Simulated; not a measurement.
# TaSb4Ir3 (stack of thin films): how the settings move a single-point run, part 2 of 3

Aim: see which settings change the result for TaSb4Ir3 (stack of thin films), by how much, and at what cost.

Reference level DFT r2SCAN, plane waves, PAW, scalar-relativistic, collinear spin.

### 3 Changing settings: mp_grid.shift [0.5, 0.5, 0.5]

input.yaml reads:

```yaml
crystal:
  lattice:
    - [5.719716, -0.083847, 0.207744]
    - [-0.055342, 3.748963, -0.070552]
    - [0.33215, -0.1709, 9.325015]
  atoms:
    - { symbol: Sb, position: [0.054492, 0.160501, 0.110385] }
    - { symbol: Sb, position: [0.055419, 0.616623, 0.453802] }
    - { symbol: Sb, position: [0.579079, 0.712047, 0.206028] }
    - { symbol: Sb, position: [0.571626, 0.117729, 0.544042] }
    - { symbol: Ta, position: [0.773421, 0.021065, 0.908007] }
    - { symbol: Ir, position: [0.259814, 0.111656, 0.914198] }
    - { symbol: Ir, position: [0.978956, 0.561081, 0.748119] }
    - { symbol: Ir, position: [0.461273, 0.500342, 0.768257] }
kpoints:
  mp_grid: { grid: [3, 5, 2], shift: [0.5, 0.5, 0.5] }
magnetization:
  spin_polarized: true
scf:
  occupations: { method: gaussian, width: 0.0106 }
hamiltonian:
  pseudopotentials: { kind: paw }
  xc: r2scan
basis:
  ecutwfc: 500
output:
  forces: true
  stress: true
  eigenvalues: true
```

Started as:

```
$ dft run input.yaml --threads 1 --pin off --max-ram 2560MiB --backend cpu --events-out ev --progress --plain --runs-dir out
```

The program printed:

```text
Warning: RAYON_NUM_THREADS=1 ignored (pool sized by the plan → 1); use --threads N
band count auto-derived: 76 (N_el = 124.0; filled up to band 62; 75 by the electrons, moments and atoms)
Engine: dft, x86_64-unknown-linux-gnu
Pseudopotentials: kind: paw
Pseudopotential: Sb, paw, valence charge 15, recommended cutoff 500 eV (meta_gga), Sb.paw
Pseudopotential: Ta, paw, valence charge 13, recommended cutoff 500 eV (meta_gga), Ta.paw
Pseudopotential: Ir, paw, valence charge 17, recommended cutoff 500 eV (meta_gga), Ir.paw
Functional definition: r2SCAN
  parameter k0 = 0.174
  parameter k1 = 0.065
  parameter a1 = 4.9479
  exchange = r2scan_x(k0 = k0, k1 = k1, a1 = a1)
  correlation = r2scan_c
Crystal: 8 atoms, lattice volume = 199.589 Å³
Basis set: ecut = 500 eV, 5063 PW (Γ), exchange–correlation on 180×120×288 points (64 copies of the dense FFT grid, shifted against one another)
Bands: 76, of which v1, the nominal top of the filled ones, is band 62 counted from 1 (61 counted from 0)
Symmetry: 1 space group operations
Space group: P1 (ITA 1), of the structure as read, at distance tolerance 5.8e-5 Å
k-points: 15 of 30 (time reversal used)
Non-local potential: Sb, projectors of the file, l = 0: 2, l = 1: 2, l = 2: 2, l = 3: 2
Non-local potential: Ta, projectors of the file, l = 0: 3, l = 1: 2, l = 2: 2, l = 3: 1
Non-local potential: Ir, projectors of the file, l = 0: 3, l = 1: 2, l = 2: 2, l = 3: 1
PAW form: soft (Blöchl's): semilocal exchange-correlation on the pseudo side does not see the compensation charge
PAW frozen core: Sb, regenerated for the run's functional (the file was generated under x = pbe(κ = 0.804, μ = 0.2195149727645171), c = pbe(β = 0.06672455060314922))
PAW frozen core: Ta, regenerated for the run's functional (the file was generated under x = pbe(κ = 0.804, μ = 0.2195149727645171), c = pbe(β = 0.06672455060314922))
PAW frozen core: Ir, regenerated for the run's functional (the file was generated under x = pbe(κ = 0.804, μ = 0.2195149727645171), c = pbe(β = 0.06672455060314922))
PAW one-centre angular grid: Sb, 590 points (default); XC on 160 Gauss nodes
PAW one-centre angular grid: Ta, 590 points (default); XC on 160 Gauss nodes
PAW one-centre angular grid: Ir, 590 points (default); XC on 160 Gauss nodes
Initial density: superposition of atomic densities (chi_scale 0.1, normalization cell, long waves kept (reshape's long-wave potential 0.18 eV rms))
Initial wavefunctions: pseudopotential atomic-orbital guess
Functional: x = r2scan, c = r2scan; τ floored in thin density (d = 2e-4 eV/Å³)
SCF iter   1: F=—  HF=-71784.673048 eV  |F-HF|=—  |Δ(HF+E_count)|=         —  Δρ=2.95e-2 (↑2.95e-2 ↓2.95e-2)  dr2=5.22e1  dr2_τ=2.11e-1  dr2_m=0.00e0  M=0.000 μB ∫|m|=0.000 μB  β_m=0.30  ethr=3.10e-3  ⟨swp⟩=6.0  Hψ=4183  notcnv=0
preconditioner: auto → Resta (q_TF=auto, 2.520 Å⁻¹)  ε∞=9.1  [insulator: Δε(μ)=0.044 eV  Ē_g=6.667 eV  σ=0.011 eV  W_gap=1.00  n_scr=58 (ndim 8)  ℏωp=19.0 eV  f_vac=0.000  D(μ)=0.35/eV (n_scr^D=0)  ε∞_Penn≈9.1]
spin=Collinear: Resta preconditioning applied to the charge; magnetization (m = ρ↑ − ρ↓) channel mixes plain (no charge-response kernel on spin).
SCF iter   2: F=—  HF=-71780.639543 eV  |F-HF|=—  |Δ(HF+E_count)|=    4.03e0  Δρ=1.34e-2 (↑1.34e-2 ↓1.34e-2)  dr2=4.04e0  dr2_τ=1.27e-1  dr2_m=0.00e0  M=0.000 μB ∫|m|=0.000 μB  β_m=0.34  ethr=3.10e-3  ⟨swp⟩=2.9  Hψ=1650  notcnv=0  defer=114
preconditioner: auto → Kerker (q_TF=auto, 2.520 Å⁻¹)  [metal: Δε(μ)=0.007 eV  Ē_g=6.663 eV  σ=0.011 eV  W_gap=0.38  n_scr=58 (ndim 8)  ℏωp=19.0 eV  f_vac=0.000  D(μ)=12.59/eV (n_scr^D=122)]
spin=Collinear: Kerker preconditioning applied to the charge; magnetization (m = ρ↑ − ρ↓) channel mixes plain (no charge-response kernel on spin).
SCF iter   3: F=—  HF=-71780.753703 eV  |F-HF|=—  |Δ(HF+E_count)|=   1.14e-1  Δρ=9.35e-3 (↑9.35e-3 ↓9.35e-3)  dr2=1.21e0  dr2_τ=2.43e-2  dr2_m=0.00e0  M=0.000 μB ∫|m|=0.000 μB  β_m=0.47  ethr=3.10e-3  ⟨swp⟩=2.1  Hψ=1369  notcnv=0  defer=118
SCF iter   4: F=—  HF=-71773.903906 eV  |F-HF|=—  |Δ(HF+E_count)|=    6.85e0  Δρ=4.04e-2 (↑3.47e-2 ↓4.04e-2)  dr2=1.18e0  dr2_τ=3.97e-1  dr2_m=2.49e0  M=9.333 μB ∫|m|=9.333 μB  ethr=9.75e-4  ⟨swp⟩=2.3  Hψ=1412  notcnv=0  defer=118
Mixer restart at iter 4: flushing history
SCF iter   5: F=—  HF=-71779.433594 eV  |F-HF|=—  |Δ(HF+E_count)|=         —  Δρ=2.14e-2 (↑2.14e-2 ↓1.98e-2)  dr2=3.48e-1  dr2_τ=1.29e-1  dr2_m=7.41e-1  M=3.694 μB ∫|m|=3.757 μB  β_m=0.47  ethr=9.49e-4  ⟨swp⟩=3.6  Hψ=4251  notcnv=0  defer=221
SCF iter   6: F=—  HF=-71779.879736 eV  |F-HF|=—  |Δ(HF+E_count)|=   4.46e-1  Δρ=1.36e-2 (↑1.35e-2 ↓1.36e-2)  dr2=7.15e-2  dr2_τ=4.79e-3  dr2_m=3.23e-1  M=3.068 μB ∫|m|=3.133 μB  β_m=0.74  ethr=2.80e-4  ⟨swp⟩=3.1  Hψ=2941  notcnv=0  defer=192
SCF iter   7: F=—  HF=-71780.574084 eV  |F-HF|=—  |Δ(HF+E_count)|=   6.94e-1  Δρ=4.39e-3 (↑4.39e-3 ↓4.19e-3)  dr2=1.28e-1  dr2_τ=6.06e-3  dr2_m=1.98e-2  M=1.775 μB ∫|m|=1.874 μB  β_m=0.75  ethr=5.77e-5  ⟨swp⟩=3.0  Hψ=4372  notcnv=0  defer=192
SCF iter   8: F=—  HF=-71780.610878 eV  |F-HF|=—  |Δ(HF+E_count)|=   3.68e-2  Δρ=3.16e-3 (↑3.06e-3 ↓3.16e-3)  dr2=6.37e-2  dr2_τ=3.38e-3  dr2_m=1.12e-2  M=1.278 μB ∫|m|=1.389 μB  β_m=0.73  ethr=5.77e-5  ⟨swp⟩=2.1  Hψ=3574  notcnv=0  defer=192
SCF iter   9: F=—  HF=-71780.633813 eV  |F-HF|=—  |Δ(HF+E_count)|=   2.29e-2  Δρ=2.60e-3 (↑2.24e-3 ↓2.60e-3)  dr2=5.70e-3  dr2_τ=9.09e-4  dr2_m=9.55e-3  M=0.873 μB ∫|m|=1.008 μB  β_m=0.86  ethr=5.14e-5  ⟨swp⟩=2.1  Hψ=2889  notcnv=0  defer=204
SCF iter  10: F=—  HF=-71780.666157 eV  |F-HF|=—  |Δ(HF+E_count)|=   3.23e-2  Δρ=1.33e-3 (↑1.33e-3 ↓1.18e-3)  dr2=1.04e-2  dr2_τ=3.15e-4  dr2_m=1.28e-3  M=0.346 μB ∫|m|=0.541 μB  β_m=0.89  ethr=4.60e-6  ⟨swp⟩=3.1  Hψ=4993  notcnv=0  defer=206
SCF iter  11: F=—  HF=-71780.669199 eV  |F-HF|=—  |Δ(HF+E_count)|=   3.04e-3  Δρ=9.49e-4 (↑7.60e-4 ↓9.49e-4)  dr2=3.26e-3  dr2_τ=1.56e-4  dr2_m=7.36e-4  M=0.267 μB ∫|m|=0.441 μB  β_m=0.94  ethr=4.60e-6  ⟨swp⟩=2.2  Hψ=4159  notcnv=0  defer=234
SCF iter  12: F=—  HF=-71780.671317 eV  |F-HF|=—  |Δ(HF+E_count)|=   2.12e-3  Δρ=4.87e-4 (↑4.87e-4 ↓4.65e-4)  dr2=4.67e-4  dr2_τ=5.82e-5  dr2_m=3.58e-4  M=0.268 μB ∫|m|=0.407 μB  β_m=0.97  ethr=2.63e-6  ⟨swp⟩=2.0  Hψ=3152  notcnv=0  defer=234
SCF iter  13: F=—  HF=-71780.672508 eV  |F-HF|=—  |Δ(HF+E_count)|=   1.19e-3  Δρ=2.00e-4 (↑2.00e-4 ↓1.87e-4)  dr2=1.28e-4  dr2_τ=6.75e-6  dr2_m=4.91e-5  M=0.264 μB ∫|m|=0.361 μB  β_m=0.99  ethr=3.77e-7  ⟨swp⟩=2.0  Hψ=4092  notcnv=0  defer=234
SCF iter  14: F=—  HF=-71780.672739 eV  |F-HF|=—  |Δ(HF+E_count)|=   2.31e-4  Δρ=1.02e-4 (↑8.75e-5 ↓1.02e-4)  dr2=1.93e-5  dr2_τ=1.84e-6  dr2_m=1.41e-5  M=0.265 μB ∫|m|=0.343 μB  β_m=0.99  ethr=1.03e-7  ⟨swp⟩=2.0  Hψ=3791  notcnv=0  defer=234
SCF iter  15: F=—  HF=-71780.672964 eV  |F-HF|=—  |Δ(HF+E_count)|=   2.26e-4  Δρ=7.49e-5 (↑7.49e-5 ↓5.21e-5)  dr2=2.69e-5  dr2_τ=1.39e-6  dr2_m=4.51e-6  M=0.263 μB ∫|m|=0.330 μB  β_m=0.94  ethr=1.55e-8  ⟨swp⟩=2.4  Hψ=3979  notcnv=0  defer=234
SCF iter  16: F=—  HF=-71780.672983 eV  |F-HF|=—  |Δ(HF+E_count)|=   1.89e-5  Δρ=3.97e-5 (↑2.77e-5 ↓3.97e-5)  dr2=3.36e-6  dr2_τ=1.90e-7  dr2_m=1.65e-6  M=0.259 μB ∫|m|=0.320 μB  β_m=0.97  ethr=1.55e-8  ⟨swp⟩=2.0  Hψ=3846  notcnv=0  defer=234
SCF iter  17: F=—  HF=-71780.672995 eV  |F-HF|=—  |Δ(HF+E_count)|=   1.15e-5  Δρ=1.74e-5 (↑1.74e-5 ↓1.72e-5)  dr2=4.97e-7  dr2_τ=3.86e-8  dr2_m=4.88e-7  M=0.259 μB ∫|m|=0.316 μB  β_m=0.99  ethr=2.71e-9  ⟨swp⟩=2.5  Hψ=3955  notcnv=0  defer=234
SCF iter  18: F=—  HF=-71780.673000 eV  |F-HF|=—  |Δ(HF+E_count)|=   4.69e-6  Δρ=9.33e-6 (↑7.89e-6 ↓9.33e-6)  dr2=3.19e-7  dr2_τ=1.03e-8  dr2_m=1.07e-7  M=0.258 μB ∫|m|=0.311 μB  β_m=0.99  ethr=4.01e-10  ⟨swp⟩=3.0  Hψ=4664  notcnv=0  defer=234
SCF iter  19: F=—  HF=-71780.673001 eV  |F-HF|=—  |Δ(HF+E_count)|=   1.24e-6  Δρ=6.38e-6 (↑6.38e-6 ↓5.55e-6)  dr2=4.04e-7  dr2_τ=1.36e-8  dr2_m=2.41e-8  M=0.257 μB ∫|m|=0.308 μB  β_m=0.92  ethr=2.57e-10  ⟨swp⟩=3.0  Hψ=4211  notcnv=0  defer=234
iter 20 did not close the SCF: its close was put off for a magnetic moment that had not settled (scf_convergence_deferred on its scf_iter line)
SCF iter  20: F=-71780.673001 eV  HF=-71780.673001 eV  |F-HF|=1.64e-8  |Δ(HF+E_count)|=   2.05e-7  Δρ=1.93e-6 (↑1.89e-6 ↓1.93e-6)  dr2=6.57e-9  dr2_τ=6.05e-10  dr2_m=5.67e-9  M=0.256 μB ∫|m|=0.308 μB  β_m=0.96  ethr=8.06e-11  ⟨swp⟩=10.4  Hψ=11594  notcnv=0
iter 21 did not close the SCF: its close was put off for a magnetic moment that had not settled (scf_convergence_deferred on its scf_iter line)
SCF iter  21: F=-71780.673001 eV  HF=-71780.673001 eV  |F-HF|=1.46e-11  |Δ(HF+E_count)|=   4.93e-8  Δρ=1.15e-6 (↑1.15e-6 ↓1.13e-6)  dr2=6.20e-9  dr2_τ=2.36e-10  dr2_m=1.80e-9  M=0.256 μB ∫|m|=0.307 μB  β_m=0.98  ethr=5.30e-12  ⟨swp⟩=1.4  Hψ=7063  notcnv=0
iter 22 did not close the SCF: its close was put off for a magnetic moment that had not settled (scf_convergence_deferred on its scf_iter line)
SCF iter  22: F=-71780.673001 eV  HF=-71780.673001 eV  |F-HF|=1.02e-9  |Δ(HF+E_count)|=   1.19e-8  Δρ=8.26e-7 (↑6.40e-7 ↓8.26e-7)  dr2=3.00e-9  dr2_τ=1.32e-10  dr2_m=7.21e-10  M=0.256 μB ∫|m|=0.307 μB  β_m=0.99  ethr=5.00e-12  ⟨swp⟩=1.9  Hψ=6437  notcnv=0
iter 23 did not close the SCF: its close was put off for a magnetic moment that had not settled (scf_convergence_deferred on its scf_iter line)
SCF iter  23: F=-71780.673001 eV  HF=-71780.673001 eV  |F-HF|=1.16e-10  |Δ(HF+E_count)|=   2.55e-9  Δρ=6.17e-7 (↑5.25e-7 ↓6.17e-7)  dr2=1.22e-9  dr2_τ=8.35e-11  dr2_m=4.60e-10  M=0.256 μB ∫|m|=0.307 μB  β_m=0.99  ethr=2.42e-12  ⟨swp⟩=1.0  Hψ=6184  notcnv=0
iter 24 did not close the SCF: its close was put off for a magnetic moment that had not settled (scf_convergence_deferred on its scf_iter line)
SCF iter  24: F=-71780.673001 eV  HF=-71780.673001 eV  |F-HF|=0.00e0  |Δ(HF+E_count)|=   2.43e-9  Δρ=4.54e-7 (↑3.57e-7 ↓4.54e-7)  dr2=5.36e-10  dr2_τ=3.30e-11  dr2_m=2.55e-10  M=0.256 μB ∫|m|=0.307 μB  β_m=1.00  ethr=1.00e-12  ⟨swp⟩=1.0  Hψ=6306  notcnv=0
SCF iter  25: F=-71780.673001 eV  HF=-71780.673001 eV  |F-HF|=2.91e-10  |Δ(HF+E_count)|=   1.70e-9  Δρ=3.47e-7 (↑2.77e-7 ↓3.47e-7)  dr2=5.83e-10  dr2_τ=2.71e-11  dr2_m=1.12e-10  M=0.256 μB ∫|m|=0.306 μB  ethr=1.00e-12  ⟨swp⟩=1.0  Hψ=6307  notcnv=0
SCF 1 converged in 25 iterations: F = -71780.673001 eV  dr2 = 5.83e-10
SCF converged after 25 iterations
Magnetization: 0.2558 μB (62.1279 up, 61.8721 down)
Absolute magnetization: 0.3082 μB (∫|ρ↑−ρ↓|, with the PAW one-centre terms)
Spin contamination: 0.0050 ħ² per cell (⟨S²⟩ above its minimum at these occupations)
Per-site moments (μB) at R_I (Å): [(0.00463312174390407, 0.8696338331801065), (-0.004055325023251478, 1.1404414106349972), (0.022508941563099332, 1.30670826573623), (0.006094304631952402, 1.049579825595484), (0.02109451502922844, 1.032187666381763), (0.06518169394235752, 0.8696338331801065), (0.01619557631550995, 1.032187666381763), (0.03442213226350369, 0.9344045485281766)]
Free energy (F): -71780.673001 eV
Harris-Foulkes:  -71780.673001 eV  (|F-HF|=2.91e-10)
Internal energy: -71780.672613 eV  (E = F + TS)
E sigma→0 (E₀):  -71780.672807 eV
Entropy (-TS):   -0.000388 eV (-0.049 meV/atom)
Fermi energy:    12.550620 eV
--- Per-component energies (eV) ---
  E_band       = -1686.608585
  E_kinetic    = 3058.174630
  E_local      = -14995.239179  (includes V_loc(G=0)·N_el)
  E_nonlocal   = 1694.743293
  E_hartree    = 6473.576920
  E_xc         = -1473.258896
  E_vxc        = -1624.769444  (∫ρ·V_xc dr)
  E_paw        = -54581.361613  (= ΣΔE_a)
  E_vpaw       = -2868.289205  (= ΣTr[D̂ρ^β])
  E_aug_tail   = 0.000029  (compensation charges beyond the density's cutoff)
  E_vtau       = 101.616956  (kinetic-family band-sum trace: ∫τ·v_τ [+ j·A + Jᵃ·Aᵃ] dr)
  E_ewald      = -11957.624984
  E_core_change = 0.317187  (= ΣΔE_core)
  E_smearing   = -0.000388  (= −TS)
  E_closure    = -0.000000  (closes the sum)
  Σ components = -71780.673001   (vs F -71780.673001, Δ=0.00e0)
--- Forces (eV/Å), atoms counted from 1 ---
  atom   1  Sb    -4.85012108     1.72630239    13.05843080
  atom   2  Sb    -0.49211908    -0.02997007     0.42327624
  atom   3  Sb     0.43354489    -0.09782130    -0.84439908
  atom   4  Sb     0.38605211    -0.19685325     0.40189589
  atom   5  Ta    -2.68207501    -0.45426344    -3.13066269
  atom   6  Ir     4.19165619    -4.50600860    -9.65089986
  atom   7  Ir     0.00912670    -0.06340697     1.32572144
  atom   8  Ir     3.00392445     3.62202655    -1.58335738
  max |Σ_I F_I| component: 1.08e-5 eV/Å
--- Stress (GPa, compression-positive) ---
       -0.837711       2.792158     -10.310764
        2.792158      -4.789656       0.506607
      -10.310763       0.506607      11.190880
  P = ⅓ Tr σ = 1.8545 GPa (18.545 kbar)
--- Band table (eV; the first three rows and the last of 30) ---
  k-point 0 ↑: bands = ["-81.7577", "-81.5325", "-81.2549", "-57.9238", "-39.0029", "-38.1421", "-37.8840", "-37.8349", "-37.7027", "-37.6117", "-37.5849", "-37.5032", "-37.4506", "-23.8101", "-23.7409", "-23.7041", "-17.5227", "-17.5127", "-17.4812", "-17.4762", "-17.4718", "-17.4686", "-17.4435", "-17.4234", "-17.4164", "-17.4052", "-17.3985", "-17.3954", "-17.3922", "-17.3872", "-17.3738", "-17.3653", "-17.3207", "-17.2808", "-17.2590", "-17.2374", "0.8075", "1.6647", "3.2714", "3.6137", "5.9208", "6.7541", "6.9948", "7.3411", "7.8064", "7.9893", "8.1337", "8.6000", "8.7972", "9.0811", "9.3138", "9.4474", "10.0965", "10.1854", "10.5525", "10.9286", "11.0208", "11.5247", "11.7320", "12.0062", "12.2631", "12.7282", "12.9804", "13.2350", "13.6290", "14.3036", "14.5772", "14.7094", "15.0860", "15.4045", "15.5610", "15.7812", "16.4619", "17.0048", "18.1325", "18.6291"]
  k-point 1 ↑: bands = ["-81.7577", "-81.5325", "-81.2549", "-57.9238", "-39.0029", "-38.1421", "-37.8840", "-37.8349", "-37.7027", "-37.6117", "-37.5849", "-37.5032", "-37.4506", "-23.8101", "-23.7409", "-23.7041", "-17.5227", "-17.5127", "-17.4812", "-17.4762", "-17.4718", "-17.4686", "-17.4436", "-17.4234", "-17.4164", "-17.4053", "-17.3983", "-17.3955", "-17.3922", "-17.3872", "-17.3738", "-17.3653", "-17.3207", "-17.2808", "-17.2590", "-17.2374", "0.8380", "1.5877", "3.3350", "3.6475", "5.8806", "6.7652", "6.9138", "7.3545", "7.7185", "7.9969", "8.1059", "8.6081", "8.8734", "9.1301", "9.4563", "9.7145", "10.0019", "10.0720", "10.2130", "10.9097", "11.1326", "11.3678", "11.7078", "12.0967", "12.4374", "12.6242", "13.0685", "13.2921", "13.7695", "14.3013", "14.4827", "14.8218", "15.0434", "15.2152", "15.5868", "15.9934", "16.4356", "16.9026", "17.9724", "18.6094"]
  k-point 2 ↑: bands = ["-81.7558", "-81.5343", "-81.2548", "-57.9233", "-39.0101", "-38.1743", "-37.8758", "-37.8017", "-37.7088", "-37.6162", "-37.5872", "-37.5042", "-37.4525", "-23.8083", "-23.7637", "-23.7018", "-17.5193", "-17.5111", "-17.4794", "-17.4750", "-17.4712", "-17.4678", "-17.4406", "-17.4187", "-17.4174", "-17.4076", "-17.3976", "-17.3937", "-17.3890", "-17.3843", "-17.3749", "-17.3622", "-17.3237", "-17.2787", "-17.2534", "-17.2396", "1.5040", "2.2688", "3.5011", "3.8946", "6.3483", "6.8093", "7.0876", "7.6032", "7.9462", "8.0211", "8.3315", "8.5531", "8.8191", "9.1104", "9.4256", "9.6447", "9.8924", "10.0791", "10.3753", "10.6719", "10.9414", "11.0407", "11.3584", "11.4145", "11.8715", "12.4041", "12.4622", "12.7161", "13.2275", "13.4310", "13.8979", "14.2696", "14.4168", "14.7816", "14.9901", "15.5757", "15.7038", "16.4243", "17.0658", "18.1911"]
  k-point 14 ↓: bands = ["-81.7014", "-81.5061", "-81.2435", "-57.9088", "-38.9589", "-38.1253", "-37.8052", "-37.7401", "-37.6393", "-37.6170", "-37.5525", "-37.4948", "-37.4457", "-23.7824", "-23.7717", "-23.6729", "-17.5160", "-17.5146", "-17.4767", "-17.4713", "-17.4634", "-17.4608", "-17.4379", "-17.4159", "-17.4130", "-17.4022", "-17.3990", "-17.3960", "-17.3860", "-17.3837", "-17.3725", "-17.3565", "-17.3235", "-17.2734", "-17.2462", "-17.2355", "2.3033", "3.1917", "3.5603", "3.8016", "6.5872", "7.2009", "7.4488", "7.6174", "7.8145", "8.1177", "8.3855", "8.4745", "8.7535", "8.9036", "9.1368", "9.3316", "9.6269", "9.6828", "10.0138", "10.2000", "10.4470", "10.7257", "11.0730", "11.3292", "11.7900", "12.1226", "12.5626", "12.9855", "13.2337", "13.3828", "13.7169", "14.4005", "14.7435", "15.0307", "15.3511", "15.4572", "15.8820", "16.1078", "16.9724", "17.6622"]
```

It took 2.1 min on 1 thread of Intel Xeon 6975P-C (Granite Rapids), shared host; peak memory 1.1 GiB.

Changing the k-point mesh moves the energy by +10.2 meV/atom, and the absolute moment goes from 0.11 to 0.31 μB. The energy is not variational in the mesh, so the sign tells nothing.

(Part 2 of 3 ends here.)
